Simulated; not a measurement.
# LuZrO3: one candidate of a structure search, part 2 of 3

The task: take a trial cell of LuZrO3 to zero force and stress.

DFT PBE, scalar-relativistic, plane waves, PAW.

### 3 Coarse relaxation

The input, input.yaml:

```yaml
crystal:
  lattice:
    - [2.69052779, 1.55337694, 2.20618794]
    - [-2.69052779, 1.55337694, 2.20618794]
    - [0.0, -3.10675388, 2.20618794]
  atoms:
    - { symbol: Lu, position: [0.0, 0.0, 0.0] }
    - { symbol: Zr, position: [0.48449999, 0.48449999, 0.48449999] }
    - { symbol: O, position: [0.5086, 0.5086, 0.0175] }
    - { symbol: O, position: [0.0175, 0.5086, 0.5086] }
    - { symbol: O, position: [0.5086, 0.0175, 0.5086] }
basis:
  ecutwfc: 420
kpoints:
  mp_grid: { grid: [6, 6, 6] }
hamiltonian:
  xc: pbe
scf:
  occupations: { method: gaussian, width: 0.1 }
  lower_state_search: "off"
output:
  forces: true
  stress: true
  eigenvalues: true
relax:
  adjacent_minimum: "off"
  f_tol: 0.04
  max_steps: 70
  cell: { stress_tol: 0.4 }
```

Started as:

```console
dft run input.yaml --threads 1 --pin off --max-ram 2560MiB --backend cpu --events-out ev --progress --plain --runs-dir out
```

The log of the run:

```text
Warning: RAYON_NUM_THREADS=1 ignored (pool sized by the plan → 1); use --threads N
Engine: dft, aarch64-unknown-linux-gnu
Pseudopotentials: kind: paw
Pseudopotential: Lu, paw, valence charge 25, recommended cutoff 420 eV (normal), Lu.paw
Pseudopotential: Zr, paw, valence charge 12, recommended cutoff 420 eV (normal), Zr.paw
Pseudopotential: O, paw, valence charge 6, recommended cutoff 420 eV (normal), O.paw
Functional definition: PBE
  parameter kappa = 0.804
  parameter beta = 0.06672455060314922
  exchange = pbe_x(kappa = kappa, mu = beta*pi^2/3)
  correlation = pbe_c(beta = beta)
Crystal: 5 atoms, lattice volume = 55.323 Å³
Basis set: ecut = 420 eV, 1045 PW (Γ), exchange–correlation on 54×54×54 points (8 copies of the dense FFT grid, shifted against one another)
Bands: 33, of which v1, the nominal top of the filled ones, is band 28 counted from 1 (27 counted from 0)
Symmetry: 6 space group operations
Space group: R3m (ITA 160), of the structure as read, at distance tolerance 3.8e-5 Å
k-points: 32 of 216 (time reversal used)
Non-local potential: Lu, projectors of the file, l = 0: 3, l = 1: 2, l = 2: 2, l = 3: 3
Non-local potential: Zr, projectors of the file, l = 0: 3, l = 1: 2, l = 2: 2, l = 3: 2
Non-local potential: O, projectors of the file, l = 0: 2, l = 1: 2, l = 2: 1
PAW form: soft (Blöchl's): semilocal exchange-correlation on the pseudo side does not see the compensation charge
PAW one-centre angular grid: Lu, 590 points (default); XC on 64 Gauss nodes
PAW one-centre angular grid: Zr, 590 points (default); XC on 64 Gauss nodes
PAW one-centre angular grid: O, 110 points (default); XC on 64 Gauss nodes
Initial density: superposition of atomic densities (neutral atoms: chi_scale 0, normalization atom), corrected by the library's trained network
Initial wavefunctions: pseudopotential atomic-orbital guess
Functional: x = pbe(κ = 0.804, μ = 0.2195149727645171), c = pbe(β = 0.06672455060314922)
SCF iter   1: F=—  HF=-20620.811420 eV  |F-HF|=—  |Δ(HF+E_count)|=         —  Δρ=7.96e-3  dr2=3.90e-2  ethr=1.77e-3  ⟨swp⟩=6.1  Hψ=10359  notcnv=0  defer=3
automatic band count: the SCF goes on with 38 bands, as 33 were too few: the levels above may hold too much charge
preconditioner: auto → Kerker (q_TF=auto, 2.726 Å⁻¹)  [metal: Δε(μ)=0.055 eV  Ē_g=17.331 eV  σ=0.100 eV  W_gap=0.30  n_scr=18 (ndim 8)  ℏωp=35.7 eV  f_vac=0.000  D(μ)=1.79/eV (n_scr^D=18)]
SCF iter   2: F=—  HF=-20620.800702 eV  |F-HF|=—  |Δ(HF+E_count)|=   1.07e-2  Δρ=3.21e-3  dr2=8.64e-3  ethr=7.10e-5  ⟨swp⟩=2.3  Hψ=2466  notcnv=0  defer=11
SCF iter   3: F=—  HF=-20620.799102 eV  |F-HF|=—  |Δ(HF+E_count)|=   1.60e-3  Δρ=1.86e-3  dr2=1.96e-3  ethr=1.57e-5  ⟨swp⟩=2.4  Hψ=1798  notcnv=0  defer=11
SCF iter   4: F=—  HF=-20620.798452 eV  |F-HF|=—  |Δ(HF+E_count)|=   6.51e-4  Δρ=8.02e-4  dr2=6.53e-4  ethr=3.56e-6  ⟨swp⟩=2.3  Hψ=2065  notcnv=0  defer=11
SCF iter   5: F=—  HF=-20620.798230 eV  |F-HF|=—  |Δ(HF+E_count)|=   2.22e-4  Δρ=3.71e-4  dr2=3.73e-5  ethr=1.19e-6  ⟨swp⟩=2.0  Hψ=2038  notcnv=0  defer=11
SCF iter   6: F=—  HF=-20620.799021 eV  |F-HF|=—  |Δ(HF+E_count)|=   7.92e-4  Δρ=1.56e-4  dr2=8.10e-6  ethr=6.78e-8  ⟨swp⟩=2.2  Hψ=2362  notcnv=0  defer=28
SCF iter   7: F=—  HF=-20620.799018 eV  |F-HF|=—  |Δ(HF+E_count)|=   3.54e-6  Δρ=2.82e-5  dr2=3.20e-7  ethr=1.47e-8  ⟨swp⟩=2.7  Hψ=2522  notcnv=0  defer=28
SCF iter   8: F=—  HF=-20620.799018 eV  |F-HF|=—  |Δ(HF+E_count)|=   3.57e-7  Δρ=2.01e-5  dr2=1.43e-7  ethr=1.82e-10  ⟨swp⟩=12.7  Hψ=8304  notcnv=0
SCF iter   9: F=-20620.799018 eV  HF=-20620.799018 eV  |F-HF|=9.47e-9  |Δ(HF+E_count)|=   7.12e-9  Δρ=5.89e-6  dr2=1.05e-8  ethr=1.82e-10  ⟨swp⟩=5.7  Hψ=5026  notcnv=0
SCF 1 converged in 9 iterations: F = -20620.799018 eV  dr2 = 1.05e-8
relax step   1: F+E_penalty+E_count = -20620.79901798 eV  Δ(F+E_penalty+E_count) = +0.000e0 eV  max|allowed force component| = 8.314e0 eV/Å  Δτ_max = 0.0000 Å  P = +70.813 GPa  Ω = 55.323 Å³  (9 SCF iters, dr2 threshold 1.00e-7 eV, accepted)
Crystal: 5 atoms, lattice volume = 63.979 Å³
Basis set: ecut = 420 eV, 1237 PW (Γ), exchange–correlation on 54×54×54 points (8 copies of the dense FFT grid, shifted against one another)
Bands: 38, of which v1, the nominal top of the filled ones, is band 28 counted from 1 (27 counted from 0)
Initial density: handed on by an earlier stage of this run
Initial wavefunctions: those handed on with the density
iter 1 solved again at ethr=6.51e-4 eV; its pass at ethr=3.10e-3 eV (dr2=3.58e-1 eV) is discarded
SCF iter   1: F=—  HF=-20623.709329 eV  |F-HF|=—  |Δ(HF+E_count)|=         —  Δρ=2.43e-2  dr2=3.56e-1  ethr=6.51e-4  ⟨swp⟩=1.8  Hψ=9765  notcnv=0
preconditioner: auto → Kerker (q_TF=auto, 2.660 Å⁻¹)  [metal: Δε(μ)=0.050 eV  Ē_g=16.422 eV  σ=0.100 eV  W_gap=0.27  n_scr=18 (ndim 8)  ℏωp=33.2 eV  f_vac=0.000  D(μ)=1.73/eV (n_scr^D=6)]
SCF iter   2: F=—  HF=-20623.623710 eV  |F-HF|=—  |Δ(HF+E_count)|=   8.56e-2  Δρ=1.16e-2  dr2=1.07e-1  ethr=6.48e-4  ⟨swp⟩=3.7  Hψ=2434  notcnv=0
SCF iter   3: F=—  HF=-20623.592628 eV  |F-HF|=—  |Δ(HF+E_count)|=   3.11e-2  Δρ=4.99e-3  dr2=1.50e-2  ethr=1.94e-4  ⟨swp⟩=3.3  Hψ=2851  notcnv=0  defer=41
SCF iter   4: F=—  HF=-20623.589220 eV  |F-HF|=—  |Δ(HF+E_count)|=   3.41e-3  Δρ=1.70e-3  dr2=2.11e-3  ethr=2.72e-5  ⟨swp⟩=3.1  Hψ=2581  notcnv=0  defer=41
SCF iter   5: F=—  HF=-20623.590100 eV  |F-HF|=—  |Δ(HF+E_count)|=   8.79e-4  Δρ=1.25e-3  dr2=6.03e-4  ethr=3.83e-6  ⟨swp⟩=3.1  Hψ=3016  notcnv=0  defer=41
SCF iter   6: F=—  HF=-20623.589203 eV  |F-HF|=—  |Δ(HF+E_count)|=   8.97e-4  Δρ=3.58e-4  dr2=4.94e-5  ethr=1.10e-6  ⟨swp⟩=3.2  Hψ=2799  notcnv=0  defer=44
SCF iter   7: F=—  HF=-20623.590123 eV  |F-HF|=—  |Δ(HF+E_count)|=   9.20e-4  Δρ=1.41e-4  dr2=1.07e-5  ethr=8.99e-8  ⟨swp⟩=3.0  Hψ=2965  notcnv=0  defer=44
SCF iter   8: F=—  HF=-20623.590124 eV  |F-HF|=—  |Δ(HF+E_count)|=   8.10e-7  Δρ=4.67e-5  dr2=1.05e-6  ethr=1.95e-8  ⟨swp⟩=2.7  Hψ=2280  notcnv=0  defer=44
SCF iter   9: F=-20623.590124 eV  HF=-20623.590124 eV  |F-HF|=1.65e-7  |Δ(HF+E_count)|=   3.48e-7  Δρ=1.66e-5  dr2=2.70e-7  ethr=9.09e-10  ⟨swp⟩=13.7  Hψ=8550  notcnv=0
SCF 2 converged in 9 iterations: F = -20623.590124 eV  dr2 = 2.70e-7
relax step   2: F+E_penalty+E_count = -20623.59012395 eV  Δ(F+E_penalty+E_count) = -2.791e0 eV  max|allowed force component| = 2.933e0 eV/Å  Δτ_max = 0.0407 Å  P = +18.523 GPa  Ω = 63.979 Å³  energy of the carried Pulay correction = -3.787e-2 eV  (9 SCF iters, dr2 threshold 5.00e-7 eV, accepted)
Crystal: 5 atoms, lattice volume = 67.916 Å³
Basis set: ecut = 420 eV, 1357 PW (Γ), exchange–correlation on 54×54×54 points (8 copies of the dense FFT grid, shifted against one another)
iter 1 solved again at ethr=1.19e-3 eV; its pass at ethr=3.10e-3 eV (dr2=6.55e-1 eV) is discarded
SCF iter   1: F=—  HF=-20624.381730 eV  |F-HF|=—  |Δ(HF+E_count)|=         —  Δρ=2.85e-2  dr2=6.53e-1  ethr=1.19e-3  ⟨swp⟩=1.4  Hψ=9720  notcnv=0
preconditioner: auto → Kerker (q_TF=auto, 2.634 Å⁻¹)  [metal: Δε(μ)=0.066 eV  Ē_g=16.276 eV  σ=0.100 eV  W_gap=0.35  n_scr=18 (ndim 8)  ℏωp=32.2 eV  f_vac=0.000  D(μ)=2.10/eV (n_scr^D=18)]
SCF iter   2: F=—  HF=-20624.227726 eV  |F-HF|=—  |Δ(HF+E_count)|=   1.54e-1  Δρ=1.54e-2  dr2=2.44e-1  ethr=1.19e-3  ⟨swp⟩=3.1  Hψ=1966  notcnv=0
SCF iter   3: F=—  HF=-20624.179506 eV  |F-HF|=—  |Δ(HF+E_count)|=   4.82e-2  Δρ=8.58e-3  dr2=2.37e-2  ethr=4.44e-4  ⟨swp⟩=3.2  Hψ=3241  notcnv=0  defer=3
SCF iter   4: F=—  HF=-20624.193924 eV  |F-HF|=—  |Δ(HF+E_count)|=   1.44e-2  Δρ=4.89e-3  dr2=1.53e-2  ethr=4.31e-5  ⟨swp⟩=3.0  Hψ=3637  notcnv=0  defer=23
SCF iter   5: F=—  HF=-20624.174801 eV  |F-HF|=—  |Δ(HF+E_count)|=   1.91e-2  Δρ=3.77e-3  dr2=1.02e-2  ethr=2.78e-5  ⟨swp⟩=3.0  Hψ=3282  notcnv=0  defer=24
SCF iter   6: F=—  HF=-20624.172167 eV  |F-HF|=—  |Δ(HF+E_count)|=   2.63e-3  Δρ=1.28e-3  dr2=1.23e-3  ethr=1.85e-5  ⟨swp⟩=2.3  Hψ=2422  notcnv=0  defer=4
SCF iter   7: F=—  HF=-20624.171963 eV  |F-HF|=—  |Δ(HF+E_count)|=   2.04e-4  Δρ=6.31e-4  dr2=1.93e-4  ethr=2.24e-6  ⟨swp⟩=3.0  Hψ=2812  notcnv=0  defer=4
SCF iter   8: F=—  HF=-20624.172587 eV  |F-HF|=—  |Δ(HF+E_count)|=   6.24e-4  Δρ=1.04e-4  dr2=8.41e-6  ethr=3.51e-7  ⟨swp⟩=3.0  Hψ=2429  notcnv=0  defer=4
SCF iter   9: F=—  HF=-20624.172588 eV  |F-HF|=—  |Δ(HF+E_count)|=   9.58e-7  Δρ=4.02e-5  dr2=9.21e-7  ethr=1.53e-8  ⟨swp⟩=3.1  Hψ=2854  notcnv=0  defer=4
SCF iter  10: F=-20624.172588 eV  HF=-20624.172588 eV  |F-HF|=4.65e-8  |Δ(HF+E_count)|=   2.37e-7  Δρ=1.41e-5  dr2=1.05e-7  ethr=9.09e-10  ⟨swp⟩=11.7  Hψ=7625  notcnv=0
SCF 3 converged in 10 iterations: F = -20624.172588 eV  dr2 = 1.05e-7
relax step   3: F+E_penalty+E_count = -20624.17258788 eV  Δ(F+E_penalty+E_count) = -5.825e-1 eV  max|allowed force component| = 1.122e0 eV/Å  Δτ_max = 0.1920 Å  P = +4.871 GPa  Ω = 67.916 Å³  energy of the carried Pulay correction = -5.335e-2 eV  (10 SCF iters, dr2 threshold 5.00e-7 eV, accepted)
[... from here on, the SCF cycles and remarks between the steps are left out ...]
relax step   4: F+E_penalty+E_count = -20624.63005963 eV  Δ(F+E_penalty+E_count) = -4.575e-1 eV  max|allowed force component| = 1.110e0 eV/Å  Δτ_max = 0.1958 Å  P = +2.527 GPa  Ω = 69.587 Å³  energy of the carried Pulay correction = -5.963e-2 eV  (9 SCF iters, dr2 threshold 5.00e-7 eV, accepted)
relax step   5: F+E_penalty+E_count = -20624.82329563 eV  Δ(F+E_penalty+E_count) = -1.932e-1 eV  max|allowed force component| = 1.019e0 eV/Å  Δτ_max = 0.1951 Å  P = +6.041 GPa  Ω = 70.861 Å³  energy of the carried Pulay correction = -6.430e-2 eV  (9 SCF iters, dr2 threshold 5.00e-7 eV, accepted)
relax step   6: F+E_penalty+E_count = -20624.90974180 eV  Δ(F+E_penalty+E_count) = -8.645e-2 eV  max|allowed force component| = 2.773e-1 eV/Å  Δτ_max = 0.0104 Å  P = -3.996 GPa  Ω = 74.140 Å³  energy of the carried Pulay correction = -7.593e-2 eV  (9 SCF iters, dr2 threshold 5.00e-7 eV, accepted)
relax step   7: F+E_penalty+E_count = -20624.96029777 eV  Δ(F+E_penalty+E_count) = -5.056e-2 eV  max|allowed force component| = 1.052e-1 eV/Å  Δτ_max = 0.0364 Å  P = +0.470 GPa  Ω = 72.198 Å³  energy of the carried Pulay correction = -6.912e-2 eV  (8 SCF iters, dr2 threshold 5.00e-7 eV, accepted)
relax step   8: F+E_penalty+E_count = -20624.96173271 eV  Δ(F+E_penalty+E_count) = -1.435e-3 eV  max|allowed force component| = 3.192e-2 eV/Å  Δτ_max = 0.0147 Å  P = +0.096 GPa  Ω = 72.255 Å³  energy of the carried Pulay correction = -6.932e-2 eV  (7 SCF iters, dr2 threshold 5.00e-7 eV, accepted)
relax step   9: F+E_penalty+E_count = -20625.28449139 eV  Δ(F+E_penalty+E_count) = -3.228e-1 eV  max|allowed force component| = 3.491e-2 eV/Å  Δτ_max = 0.0000 Å  P = +5.146 GPa  Ω = 72.255 Å³  stress off target by 8.16e0 GPa  SCF on the basis re-selected at this cell (its energy is not comparable with the rows above)  (8 SCF iters)
relax step  10: F+E_penalty+E_count = -20625.33207926 eV  Δ(F+E_penalty+E_count) = -4.759e-2 eV  max|allowed force component| = 3.752e-1 eV/Å  Δτ_max = 0.0531 Å  P = +0.222 GPa  Ω = 75.028 Å³  energy of the carried Pulay correction = -1.113e-2 eV  (7 SCF iters, dr2 threshold 5.00e-7 eV, accepted)
relax step  11: F+E_penalty+E_count = -20625.34374037 eV  Δ(F+E_penalty+E_count) = -1.166e-2 eV  max|allowed force component| = 3.876e-2 eV/Å  Δτ_max = 0.0217 Å  P = -0.181 GPa  Ω = 75.463 Å³  energy of the carried Pulay correction = -1.321e-2 eV  (7 SCF iters, dr2 threshold 5.00e-7 eV, accepted)
relax step  12: F+E_penalty+E_count = -20625.35957810 eV  Δ(F+E_penalty+E_count) = -1.584e-2 eV  max|allowed force component| = 3.815e-2 eV/Å  Δτ_max = 0.0000 Å  P = -0.106 GPa  Ω = 75.463 Å³  stress off target by 4.46e-1 GPa  SCF on the basis re-selected at this cell (its energy is not comparable with the rows above)  (6 SCF iters)
relax step  13: F+E_penalty+E_count = -20625.36118255 eV  Δ(F+E_penalty+E_count) = -1.604e-3 eV  max|allowed force component| = 3.301e-2 eV/Å  Δτ_max = 0.0062 Å  P = -0.019 GPa  Ω = 75.279 Å³  energy of the carried Pulay correction = +5.643e-4 eV  (6 SCF iters, dr2 threshold 4.97e-7 eV, accepted)
iter 1 solved again at ethr=9.55e-8 eV; its pass at ethr=3.10e-3 eV (dr2=5.25e-5 eV) is discarded
SCF iter   1: F=—  HF=-20625.360591 eV  |F-HF|=—  |Δ(HF+E_count)|=         —  Δρ=4.93e-5  dr2=2.60e-7  ethr=9.55e-8  ⟨swp⟩=4.4  Hψ=10015  notcnv=0
preconditioner: auto → LDOS  [metal: Δε(μ)=0.052 eV  Ē_g=15.995 eV  σ=0.100 eV  W_gap=0.28  n_scr=20 (ndim 8)  ℏωp=30.6 eV  f_vac=0.084  D(μ)=1.56/eV (n_scr^D=6)  β→1.0]
SCF iter   2: F=—  HF=-20625.360626 eV  |F-HF|=—  |Δ(HF+E_count)|=   3.45e-5  Δρ=1.98e-5  dr2=1.46e-7  ethr=4.72e-10  ⟨swp⟩=3.2  Hψ=2963  notcnv=0
SCF iter   3: F=—  HF=-20625.360626 eV  |F-HF|=—  |Δ(HF+E_count)|=   1.49e-8  Δρ=8.51e-6  dr2=4.02e-8  ethr=2.65e-10  ⟨swp⟩=2.2  Hψ=2189  notcnv=0
SCF iter   4: F=—  HF=-20625.360626 eV  |F-HF|=—  |Δ(HF+E_count)|=   7.51e-9  Δρ=2.83e-6  dr2=5.47e-9  ethr=7.31e-11  ⟨swp⟩=2.5  Hψ=2410  notcnv=0
SCF iter   5: F=-20625.360626 eV  HF=-20625.360626 eV  |F-HF|=4.37e-9  |Δ(HF+E_count)|=   1.25e-9  Δρ=1.91e-6  dr2=2.75e-9  ethr=5.82e-12  ⟨swp⟩=7.1  Hψ=6308  notcnv=0
SCF 14 converged in 5 iterations: F = -20625.360626 eV  dr2 = 2.75e-9
relax step  14: F+E_penalty+E_count = -20625.36062583 eV  Δ(F+E_penalty+E_count) = +5.567e-4 eV  max|allowed force component| = 3.286e-2 eV/Å  Δτ_max = 0.0000 Å  P = -0.020 GPa  Ω = 75.279 Å³  stress off target by 4.06e-2 GPa  SCF on the basis re-selected at this cell (its energy is not comparable with the rows above)  (5 SCF iters)
basis re-selected at this cell: Δ(F+E_penalty+E_count) = +5.567e-4 eV, ΔP = -0.002 GPa vs the last step (what re-selecting the basis moved, of the pressure what is left beyond the Pulay correction that the steps carried, after the strain that the cell walked since its last selection, with what the two solves' SCF thresholds leave and, on support functions, any second-order correction that the steps lacked; it is no measure of the basis error at this ecutwfc). This SCF's stress stands 4.06e-2 GPa from its target on what of the cell is left free (relax.cell.stress_tol is 4.00e-1 GPa) and its largest allowed force component is 3.29e-2 eV/Å (relax.f_tol is 4.00e-2 eV/Å): within both
SCF converged after 5 iterations
Free energy (F): -20625.360626 eV
Harris-Foulkes:  -20625.360626 eV  (|F-HF|=4.37e-9)
Internal energy: -20625.352830 eV  (E = F + TS)
E sigma→0 (E₀):  -20625.356728 eV
Entropy (-TS):   -0.007796 eV (-1.559 meV/atom)
Fermi energy:    13.412071 eV
--- Per-component energies (eV) ---
  E_band       = -149.629549
  E_kinetic    = 1279.497187
  E_local      = -9091.325298  (includes V_loc(G=0)·N_el)
  E_nonlocal   = 797.593081
  E_hartree    = 3715.580863
  E_xc         = -603.523075
  E_vxc        = -734.693328  (∫ρ·V_xc dr)
  E_paw        = -10800.719488  (= ΣΔE_a)
  E_vpaw       = 168.127803  (= ΣTr[D̂ρ^β])
  E_aug_tail   = 0.007307  (compensation charges beyond the density's cutoff)
  E_ewald      = -5922.463407
  E_smearing   = -0.007796  (= −TS)
  E_closure    = 0.000000  (closes the sum)
  Σ components = -20625.360626   (vs F -20625.360626, Δ=0.00e0)
--- Forces (eV/Å), atoms counted from 1 ---
  atom   1  Lu    -0.00000000     0.00000000    -0.00608874
  atom   2  Zr    -0.00000000    -0.00000000    -0.03285350
  atom   3  O     -0.00000000    -0.00350653     0.01298696
  atom   4  O      0.00303675     0.00175327     0.01298696
  atom   5  O     -0.00303675     0.00175327     0.01298696
  max |Σ_I F_I| component: 1.86e-5 eV/Å
--- Stress (GPa, compression-positive) ---
       -0.010027       0.000000       0.000000
        0.000000      -0.010027       0.000000
       -0.000000       0.000000      -0.040587
  P = ⅓ Tr σ = -0.0202 GPa (-0.202 kbar)
--- Band table (eV; the first three rows and the last of 32) ---
  k-point 0: bands = ["-44.6948", "-37.0367", "-15.5950", "-15.5374", "-15.5374", "-15.1782", "-15.1782", "-15.0707", "-7.1915", "-6.7231", "-6.7231", "6.5018", "6.5018", "6.5251", "6.5312", "6.5312", "6.5373", "6.5971", "7.1245", "7.1245", "7.1307", "7.5772", "7.5772", "8.4081", "8.8775", "8.9756", "8.9756", "11.8688", "13.4058", "13.4058", "13.6219", "15.1784", "15.1784", "16.8326", "17.1449", "17.1449", "17.5125", "17.5125"]
  k-point 1: bands = ["-44.6946", "-37.0361", "-15.6296", "-15.5409", "-15.5339", "-15.2079", "-15.1778", "-15.0738", "-7.0941", "-6.7321", "-6.5752", "6.4476", "6.4787", "6.4984", "6.5229", "6.5465", "6.5519", "6.5923", "6.9183", "7.0778", "7.1799", "7.4305", "7.5932", "8.1486", "8.6867", "8.6970", "8.9587", "12.2987", "13.3485", "13.8441", "13.8972", "15.2124", "15.3014", "16.8120", "17.1440", "17.3899", "17.4759", "17.8263"]
  k-point 2: bands = ["-44.6943", "-37.0348", "-15.7025", "-15.5557", "-15.5269", "-15.2474", "-15.1771", "-15.0839", "-6.9660", "-6.7499", "-6.1931", "6.0363", "6.3908", "6.4753", "6.5224", "6.5365", "6.5704", "6.5872", "6.6728", "7.0200", "7.1897", "7.2627", "7.5646", "7.6125", "8.3495", "8.5554", "8.9263", "12.9147", "13.5930", "14.5220", "14.6723", "15.5230", "15.7163", "16.5742", "17.0149", "17.1298", "17.3281", "18.4013"]
  k-point 31: bands = ["-44.6931", "-37.0288", "-15.9017", "-15.7143", "-15.7143", "-15.2198", "-15.2198", "-15.0618", "-5.9270", "-5.9270", "-5.9219", "5.5059", "5.7647", "5.7919", "5.7919", "6.1604", "6.1604", "6.5451", "6.5451", "6.5890", "6.6099", "6.7230", "6.7250", "6.7250", "8.7256", "8.7256", "9.4024", "13.9389", "14.9829", "14.9829", "15.8968", "15.9664", "15.9664", "16.4100", "17.3605", "17.3605", "20.7389", "20.7389"]
--- Relaxed structure (11 steps of the walk, 11 accepted, 3 SCFs on fresh bases) ---
  F+E_penalty+E_count = -20625.36062583 eV   max|allowed force component| = 3.286e-2 eV/Å   (the final SCF, on the basis selected at the relaxed cell)
  cell:  # Å, volume = 75.2792 Å³
    - [2.856182960867378, 1.6490180013116031, 2.6638670206563786]
    - [-2.856182960867378, 1.6490180013116031, 2.6638670206563786]
    - [1.4885553662771384e-17, -3.2980360026232063, 2.6638670206563786]
  atoms:
    - { symbol: Lu, position: [-0.10455225150185768, -0.10455225150185768, -0.10455225150185768] }
    - { symbol: Zr, position: [0.5148576039548092, 0.5148576039548092, 0.5148576039548092] }
    - { symbol: O, position: [0.543778230710275, 0.543778230710275, 0.02133817612649852] }
    - { symbol: O, position: [0.02133817612649863, 0.543778230710275, 0.543778230710275] }
    - { symbol: O, position: [0.543778230710275, 0.02133817612649863, 0.543778230710275] }
```

Wall time 3.1 min (1 thread of Arm Neoverse V1, shared host); peak memory 0.39 GiB.

Relaxation path:

```
step  energy from step 1 (eV/cell)  largest force component (eV/Å)  pressure (GPa)  volume (Å³)
   1                        0.0000                          8.3139           70.81        55.32
   2                       -2.7911                          2.9325           18.52        63.98
   3                       -3.3736                          1.1222            4.87        67.92
   4                       -3.8310                          1.1103            2.53        69.59
   5                       -4.0243                          1.0186            6.04        70.86
   6                       -4.1107                          0.2773           -4.00        74.14
   7                       -4.1613                          0.1052            0.47        72.20
   8                       -4.1627                          0.0319            0.10        72.26
   9                       -4.4855                          0.0349            5.15        72.26
  10                       -4.5331                          0.3752            0.22        75.03
  11                       -4.5447                          0.0388           -0.18        75.46
  12                       -4.5606                          0.0382           -0.11        75.46
  13                       -4.5622                          0.0330           -0.02        75.28
  14                       -4.5616                          0.0329           -0.02        75.28
```

Step 1 is the start. Steps 9, 12, 14 each repeat the geometry before them on a plane-wave basis chosen anew, so the energy can jump there without any move.

Lengths and angles in the start's conventional setting:

|  | before | after | change |
| --- | --- | --- | --- |
| a (Å) | 5.381 | 5.712 | +6.2 % |
| b (Å) | 5.381 | 5.712 | +6.2 % |
| c (Å) | 6.619 | 7.992 | +20.7 % |
| volume (Å³/atom) | 11.06 | 15.06 | +36.1 % |
| shortest distance (Å) | 1.784 | 2.077 | +16.5 % |
| space group (0.01 Å) | R3m | R3m | same |

The run keeps the 6 symmetry operations of the start, so it could not have lowered the symmetry.

(Part 2 of 3 ends here.)
